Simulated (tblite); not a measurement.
# GeH2Cl2O (SMILES [OH][GeH]([Cl])[Cl]): GFN2-xTB

Aim: the energy difference between two shapes of GeH2Cl2O at GFN2-xTB, from 2 runs. 

The calculation is run with tblite 0.8.0.

19 further runs of the same task are left out: 19 set aside as unsound or not needed.

### 1 Starting point

GeH2Cl2O: 6 atoms, total charge 0, spin state singlet. As SMILES, `[OH][GeH]([Cl])[Cl]`. The shape was relaxed beforehand at GFN2-xTB. This is one conformer, not always the lowest.

Bond lengths: O1–Ge2 1.732 Å, Ge2–Cl3 2.108 Å, Ge2–Cl4 2.108 Å, O1–H5 0.956 Å, Ge2–H6 1.501 Å. Angles: O1–Ge2–Cl3 108.8°, O1–Ge2–Cl4 108.7°, Cl3–Ge2–Cl4 109.3°, O1–Ge2–H6 101.8°, Cl3–Ge2–H6 113.9°, Cl4–Ge2–H6 113.9°, Ge2–O1–H5 120.7°.

### 2 Vibrational wavenumbers at GFN2-xTB

Input file geom.xyz:

```xyz
6

O     -0.153631     1.223518    -0.579732
Ge    -0.051711    -0.210348     0.386386
Cl     1.952047    -0.863070     0.421459
Cl    -1.255019    -1.703532    -0.488219
H      0.105988     1.212149    -1.499818
H     -0.555574     0.277182     1.713625
```

Input file script.py:

```python
import json
import numpy as np
from tblite.interface import Calculator
from tblite.interface import symbols_to_numbers
from ase.data import atomic_masses

symbols = list(map(str, np.loadtxt("geom.xyz", skiprows=2, usecols=0, dtype=str, ndmin=1)))
numbers = np.array(symbols_to_numbers(symbols))
positions = np.loadtxt("geom.xyz", skiprows=2, usecols=(1, 2, 3), ndmin=2) / 0.529177210903

tb = Calculator("GFN2-xTB", numbers, positions, charge=0, uhf=0)
tb.set("verbosity", 0)
tb.set("accuracy", 0.01)
result = tb.singlepoint()
h = 0.005  # bohr
n = positions.size
H, D = np.zeros((n, n)), np.zeros((n, 3))
for a in range(n):
    g, d = [], []
    for sign in (1, -1):
        x = positions.ravel().copy()
        x[a] += sign * h
        tb.update(x.reshape(-1, 3))
        y = tb.singlepoint()
        g.append(y.get('gradient').ravel())
        d.append(y.get('dipole'))
    H[a], D[a] = (g[0] - g[1]) / (2 * h), (d[0] - d[1]) / (2 * h)
mass = np.repeat(atomic_masses[numbers], 3)
H = (H + H.T) / 2 / np.sqrt(np.outer(mass, mass))
# project out translations and rotations
com = positions - atomic_masses[numbers] @ positions / atomic_masses[numbers].sum()
T = [np.tile(v, len(numbers)) for v in np.eye(3)] + [np.cross(com, v).ravel() for v in np.eye(3)]
U, sv, _ = np.linalg.svd((np.array(T) * np.sqrt(mass)).T)
Q = U[:, (sv > 1e-3 * sv.max()).sum():]
w, V = np.linalg.eigh(Q.T @ H @ Q)
freq = np.sign(w) * np.sqrt(np.abs(w)) * 5140.487
inten = (((Q @ V).T / np.sqrt(mass)) @ D) ** 2
inten = inten.sum(axis=1) * 974.88
print(f"E = {result.get('energy'):.8f} Eh, max gradient {np.abs(result.get('gradient')).max():.2e} Eh/bohr")
print("mode   frequency/cm^-1   IR/(km/mol)")
for i, (v, s) in enumerate(zip(freq, inten), 1):
    print(f"{i:4d} {v:14.2f} {s:14.3f}")
zpe = freq[freq > 0].sum() / 2 / 219474.63
print(f"imaginary modes: {(freq < -10).sum()}, zero-point energy {zpe:.6f} Eh = {zpe * 627.5095:.4f} kcal/mol")
out = {k: np.asarray(result.get(k)).tolist() for k in ("energy", "gradient", "charges", "dipole", "orbital-energies", "orbital-occupations")}
out.update(symbols=symbols, positions=(positions * 0.529177210903).tolist(), frequencies=freq.tolist(), intensities=inten.tolist(), zpe=zpe)
json.dump(out, open("results.json", "w"))
```

Launch:

```sh
$ python script.py
```

What it wrote:

```text
E = -16.23659128 Eh, max gradient 2.11e-05 Eh/bohr
mode   frequency/cm^-1   IR/(km/mol)
   1         128.53          3.784
   2         174.64         15.327
   3         185.40         20.886
   4         214.63        154.948
   5         351.04         13.997
   6         372.11         84.340
   7         564.97        168.542
   8         585.36          2.035
   9         600.93        213.471
  10         792.77        260.921
  11        1936.27        166.372
  12        3624.96         33.202
imaginary modes: 0, zero-point energy 0.021715 Eh = 13.6261 kcal/mol
```

Wall time 0.71 s (1 thread of Intel Xeon at 2.50GHz (Skylake/Cascade Lake), shared host).

### 3 The distorted shape: energy and forces at GFN2-xTB

Input file job.py:

```python
import json
import numpy as np
from tblite.interface import Calculator

symbols = ["O", "Ge", "Cl", "Cl", "H", "H"]
numbers = np.array([8, 32, 17, 17, 1, 1])
positions = np.array([  # bohr
    [-2.207055, 3.114061, -1.201108],
    [-2.026397, 0.393233, 0.675579],
    [3.682131, -1.630078, 0.796898],
    [-4.269502, -2.539244, -0.961491],
    [-1.663947, 2.851389, -2.914712],
    [-2.949717, 1.061629, 3.315148],
])

calc = Calculator("GFN2-xTB", numbers, positions, charge=0, uhf=0)
calc.set("verbosity", 0)
calc.set("accuracy", 0.1)
calc.add("spin-polarization", 1.0)
result = calc.singlepoint()

print(f"E(total): {result.get('energy') * 627.5095:.8f} kcal/mol")
eps = np.atleast_2d(result.get("orbital-energies")) * 27.211386
occ = np.atleast_2d(result.get("orbital-occupations"))
filled = occ.sum(axis=0) if eps.shape[0] == 1 else occ[0]
homo = np.nonzero(filled > 0.5)[0].max()
print("  MO   occupation   energy/eV")
for i in range(max(0, homo - 4), min(eps.shape[1], homo + 5)):
    print(f"{i + 1:4d} {filled[i]:10.4f} {eps[0, i]:12.4f}")
mu = result.get("dipole") * 2.541746
print(f"dipole: {np.linalg.norm(mu):.4f} D, components " + " ".join(f"{c:.4f}" for c in mu))
q = result.get("charges")
g = result.get("gradient")
print("atom     charge      dE/dx        dE/dy        dE/dz   (Eh/bohr)")
for i, s in enumerate(symbols):
    print(f"{s:<2}{i + 1:<3} {q[i]:9.4f} {g[i, 0]:12.7f} {g[i, 1]:12.7f} {g[i, 2]:12.7f}")
print(f"gradient norm {np.linalg.norm(g):.6f} Eh/bohr")
out = {k: np.asarray(result.get(k)).tolist() for k in ("energy", "gradient", "charges", "dipole", "orbital-energies", "orbital-occupations")}
out.update(symbols=symbols, positions=(positions * 0.529177210903).tolist())
json.dump(out, open("results.json", "w"))
```

Launch:

```sh
$ python job.py
```

What it wrote:

```text
E(total): -10137.22151389 kcal/mol
  MO   occupation   energy/eV
   9     1.0000     -12.9752
  10     1.0000     -12.8592
  11     1.0000     -11.2306
  12     1.0000     -10.7639
  13     1.0000     -10.7473
  14     0.0000      -9.6982
  15     0.0000      -4.8178
  16     0.0000      -3.8535
  17     0.0000      -3.0412
dipole: 4.2030 D, components -3.8835 1.5506 -0.4232
atom     charge      dE/dx        dE/dy        dE/dz   (Eh/bohr)
O 1     -0.4035   -0.0022466    0.0099706   -0.0019892
Ge2      0.3501   -0.0278614    0.0169616    0.0068229
Cl3     -0.3405    0.0353542   -0.0128166    0.0009895
Cl4     -0.0592   -0.0055956   -0.0059480   -0.0015434
H 5      0.3464    0.0010120   -0.0039735   -0.0008852
H 6      0.1067   -0.0006626   -0.0041940   -0.0033946
gradient norm 0.052443 Eh/bohr
```

It took 0.37 s on 1 thread of Intel Xeon at 2.50GHz (Skylake/Cascade Lake), shared host.

### 4 Summary of results

At GFN2-xTB:

| quantity | value |
| --- | --- |
| first shape: total energy | -16.23659 Eh |
| first shape: dipole moment | 0.59 D |
| first shape: HOMO energy | -12.06 eV |
| first shape: LUMO energy | -5.47 eV |
| first shape: HOMO–LUMO gap | 6.59 eV |
| first shape: largest force on an atom | 0.001 eV/Å |
| first shape: lowest harmonic wavenumber | 129 cm⁻¹ |
| first shape: highest harmonic wavenumber | 3625 cm⁻¹ |
| first shape: zero-point energy | 57.0 kJ/mol |
| distorted shape: total energy | -16.15469 Eh |
| distorted shape: dipole moment | 4.20 D |
| distorted shape: HOMO energy | -10.75 eV |
| distorted shape: LUMO energy | -9.70 eV |
| distorted shape: HOMO–LUMO gap | 1.05 eV |
| distorted shape: largest force on an atom | 1.934 eV/Å |
| energy change with the atoms displaced | 2.229 eV |

What this shows: With the atoms displaced the energy rises by 2.23 eV (51 kcal/mol). All 12 modes (first shape) are real, so the shape is a minimum at this level. Mulliken charges (first shape) run from -0.45 on O1 to +0.33 on H5. Mulliken charges (distorted shape) run from -0.40 on O1 to +0.35 on Ge2.
